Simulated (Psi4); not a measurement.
# OMP2/cc-pVDZ (density fitting for correlation) run of CuCOF (SMILES [O+]#[C-]->[Cu][F])

Aim: the energy change on altering one bond length of CuCOF at OMP2/cc-pVDZ (density fitting for correlation), from 2 runs. 

The calculation is run with Psi4 1.11.

2 further runs of the same task are left out: 1 that didn't finish, 1 set aside as unsound or not needed.

## 1. Starting point

The species is CuCOF (4 atoms), meant as a singlet with charge 0. As SMILES, `[O+]#[C-]->[Cu][F]`. The shape comes from GFN2-xTB, which is rough for such elements, and wasn't checked as a minimum.

Bond lengths: Cu1–C2 1.744 Å, C2–O3 1.136 Å, Cu1–F4 1.650 Å. Angles: Cu1–C2–O3 179.0°, C2–Cu1–F4 179.1°.

## 2. The energy at OMP2/cc-pVDZ (density fitting for correlation)

run.py

```python
import psi4

psi4.set_memory('1600 MB')
psi4.set_num_threads(1)
psi4.set_output_file('output.dat', False)

molecule = psi4.geometry("""
0 1
Cu    -0.016120     0.010630    -0.743310
C      0.001020     0.000900     1.000750
O      0.030730    -0.012530     2.135900
F     -0.015630     0.000990    -2.393340
symmetry c1
no_reorient
no_com
""")

options = {'reference': 'rhf', 'puream': True, 'e_convergence': 1e-09, 'd_convergence': 1e-08, 'scf_type': 'pk', 'num_frozen_docc': 8}
psi4.set_options(options)

e_tot, wfn = psi4.energy("omp2/cc-pVDZ", return_wfn=True)
print(f'total energy {e_tot:.8f} hartree = {e_tot * 27.211386:.5f} eV')
```

Launch:

```bash
python run.py
```

output.dat:

```text
[...]
  Running in c1 symmetry.
[...]
  Nuclear repulsion =  218.325188377834309
[...]
  Multiplicity = 1
[...]
  Nalpha       = 26
  Nbeta        = 26
[...]
    Number of basis functions: 85
[...]
   @RHF iter   1: -1848.62364987905903   -1.15661e+00   4.30284e-02 ADIIS/DIIS
[...]
   @RHF iter  15: -1851.17058670100755   -3.18323e-12   9.44422e-09 DIIS
[...]
    Orbital Energies [Eh]
    ---------------------
    Doubly Occupied:
       1A   -328.869671     2A    -40.910909     3A    -35.708165
       4A    -35.708161     5A    -35.707323     6A    -26.153217
       7A    -20.736499     8A    -11.449370     9A     -5.094539
      10A     -3.412265    11A     -3.398036    12A     -3.398035
      13A     -1.580760    14A     -1.430140    15A     -0.871217
      16A     -0.734307    17A     -0.699756    18A     -0.699752
      19A     -0.587443    20A     -0.587417    21A     -0.572004
      22A     -0.564481    23A     -0.564481    24A     -0.475488
      25A     -0.475480    26A     -0.439218
[...]
  @RHF Final Energy: -1851.17058670100755
   => Energetics <=
    Nuclear Repulsion Energy =            218.3251883778343085
    One-Electron Energy =               -3017.3352731230816062
    Two-Electron Energy =                 947.8394980442396900
    Total Energy =                      -1851.1705867010075508
[...]
 Multipole Moments:
 ------------------------------------------------------------------------------------
     Multipole            Electronic (a.u.)      Nuclear  (a.u.)        Total (a.u.)
 ------------------------------------------------------------------------------------
 L = 1.  Multiply by 2.5417464519 to convert [e a0] to [Debye]
 Dipole X            :          0.6704454           -0.6731015           -0.0026562
 Dipole Y            :         -0.4084364            0.4201617            0.0117253
 Dipole Z            :         39.8192590          -37.8027428            2.0165162
 Magnitude           :                                                    2.0165521
[...]
	Warning: cc_lambda option is changed to TRUE
	For this residual convergence, default PCG convergence is:     1.00e-07
[...]
	DF-MP2 Total Energy (a.u.)         : -1852.40430661866208
[...]
	DF-MP2 Total Energy (a.u.)         : -1852.47051575155183
[...]
	DF-OMP2 Total Energy (a.u.)        : -1852.47051575146179
[...]
```

The script printed:

```text
total energy -1852.47051575 hartree = -50408.29026 eV
```

It took 1.9 min on 1 thread of Intel Xeon 6975P-C (Granite Rapids), shared host; peak memory 1.3 GiB.

## 3. The distorted shape

input.json

```json
{
  "schema_name": "qcschema_input",
  "schema_version": 1,
  "molecule": {
    "schema_name": "qcschema_molecule",
    "schema_version": 2,
    "symbols": ["Cu", "C", "O", "F"],
    "geometry": [-0.03092537, 0.02919627, 0.15442464, 0.00146454, 0.01080923, 3.45022038, 0.0576083, -0.01456979, 5.59534299, -0.02953642, 0.00187083, -4.52275712],
    "molecular_charge": 0,
    "molecular_multiplicity": 1,
    "fix_symmetry": "c1"
  },
  "driver": "energy",
  "model": {
    "method": "omp2",
    "basis": "cc-pVDZ"
  },
  "keywords": {
    "reference": "rhf",
    "puream": true,
    "e_convergence": 1e-09,
    "d_convergence": 1e-08,
    "scf_type": "pk",
    "num_frozen_docc": 8
  }
}
```

Launch:

```bash
psi4 --qcschema input.json -n 1 --memory 1600MB
```

stdout:

```text
[...]
  Running in c1 symmetry.
[...]
  Nuclear repulsion =  187.481508972951218
[...]
  Multiplicity = 1
[...]
  Nalpha       = 26
  Nbeta        = 26
[...]
    Number of basis functions: 85
[...]
   @RHF iter   1: -1848.67150183920467   -1.81504e+00   4.23310e-02 ADIIS/DIIS
[...]
   @RHF iter  16: -1851.10878987570050   -2.04636e-12   4.37788e-09 DIIS
[...]
    Orbital Energies [Eh]
    ---------------------
    Doubly Occupied:
       1A   -328.913409     2A    -40.945361     3A    -35.744373
       4A    -35.744371     5A    -35.742711     6A    -26.049259
       7A    -20.768907     8A    -11.481244     9A     -5.130871
      10A     -3.446783    11A     -3.439500    12A     -3.439498
      13A     -1.610308    14A     -1.288360    15A     -0.901360
      16A     -0.767634    17A     -0.728091    18A     -0.728087
      19A     -0.607640    20A     -0.607640    21A     -0.591508
      22A     -0.591506    23A     -0.543880    24A     -0.393110
      25A     -0.393109    26A     -0.381285
[...]
  @RHF Final Energy: -1851.10878987570050
   => Energetics <=
    Nuclear Repulsion Energy =            187.4815089729512181
    One-Electron Energy =               -2955.2209935237347054
    Two-Electron Energy =                 916.6306946750828502
    Total Energy =                      -1851.1087898757004950
[...]
 Multipole Moments:
 ------------------------------------------------------------------------------------
     Multipole            Electronic (a.u.)      Nuclear  (a.u.)        Total (a.u.)
 ------------------------------------------------------------------------------------
 L = 1.  Multiply by 2.5417464519 to convert [e a0] to [Debye]
 Dipole X            :         -0.0509387            0.0488653           -0.0020734
 Dipole Y            :          0.0461844           -0.0252609            0.0209236
 Dipole Z            :          0.3243887            3.3648491            3.6892377
 Magnitude           :                                                    3.6892977
[...]
	Warning: cc_lambda option is changed to TRUE
	For this residual convergence, default PCG convergence is:     1.00e-07
[...]
	DF-MP2 Total Energy (a.u.)         : -1852.31061268731059
[...]
	DF-MP2 Total Energy (a.u.)         : -1852.37343969348080
[...]
	DF-OMP2 Total Energy (a.u.)        : -1852.37343969427047
[...]
```

The result, in JSON:

```text
{
 "driver": "energy",
 "model": {
  "method": "omp2",
  "basis": "cc-pVDZ"
 },
 "success": true,
 "return_result": -1852.3734396942705,
 "properties": {
  "calcinfo_nbasis": 85,
  "calcinfo_nmo": 85,
  "calcinfo_nalpha": 26,
  "calcinfo_nbeta": 26,
  "calcinfo_natom": 4,
  "nuclear_repulsion_energy": 187.48150897295122,
  "return_energy": -1852.3734396942705,
  "scf_one_electron_energy": -2955.2209935237347,
  "scf_two_electron_energy": 916.6306946750829,
  "scf_dipole_moment": [-0.0020733733953749306, 0.02092356101572436, 3.6892377491876176],
  "scf_total_energy": -1851.1087898757005,
  "scf_iterations": 16,
  "mp2_singles_energy": 0.0,
  "mp2_doubles_energy": -1.201822811609988,
  "mp2_correlation_energy": -1.2018228116101,
  "mp2_total_energy": -1852.3106126873106
 }
}
```

It took 1.8 min on 1 thread of Intel Xeon 6975P-C (Granite Rapids), shared host; peak memory 1.3 GiB.

## 4. Summary of results

At OMP2/cc-pVDZ (density fitting for correlation), 8 core orbitals frozen:

```
                                                          quantity           value
                                         first shape: total energy  -1852.47052 Eh
                  first shape: HOMO energy (Hartree–Fock orbitals)       -11.95 eV
                  first shape: LUMO energy (Hartree–Fock orbitals)         1.23 eV
                first shape: HOMO–LUMO gap (Hartree–Fock orbitals)        13.18 eV
          first shape: correlation energy (8 core orbitals frozen)     -1299.9 mEh
                                     distorted shape: total energy  -1852.37344 Eh
              distorted shape: HOMO energy (Hartree–Fock orbitals)       -10.38 eV
              distorted shape: LUMO energy (Hartree–Fock orbitals)         0.29 eV
            distorted shape: HOMO–LUMO gap (Hartree–Fock orbitals)        10.66 eV
      distorted shape: correlation energy (8 core orbitals frozen)     -1264.6 mEh
energy change with the Cu1–F4 bond stretched from 1.650 to 2.475 Å        2.642 eV
```

With the Cu1–F4 bond stretched from 1.650 to 2.475 Å the energy rises by 2.64 eV (255 kJ/mol). The first shape isn't relaxed at this level, so the change isn't measured from a minimum.
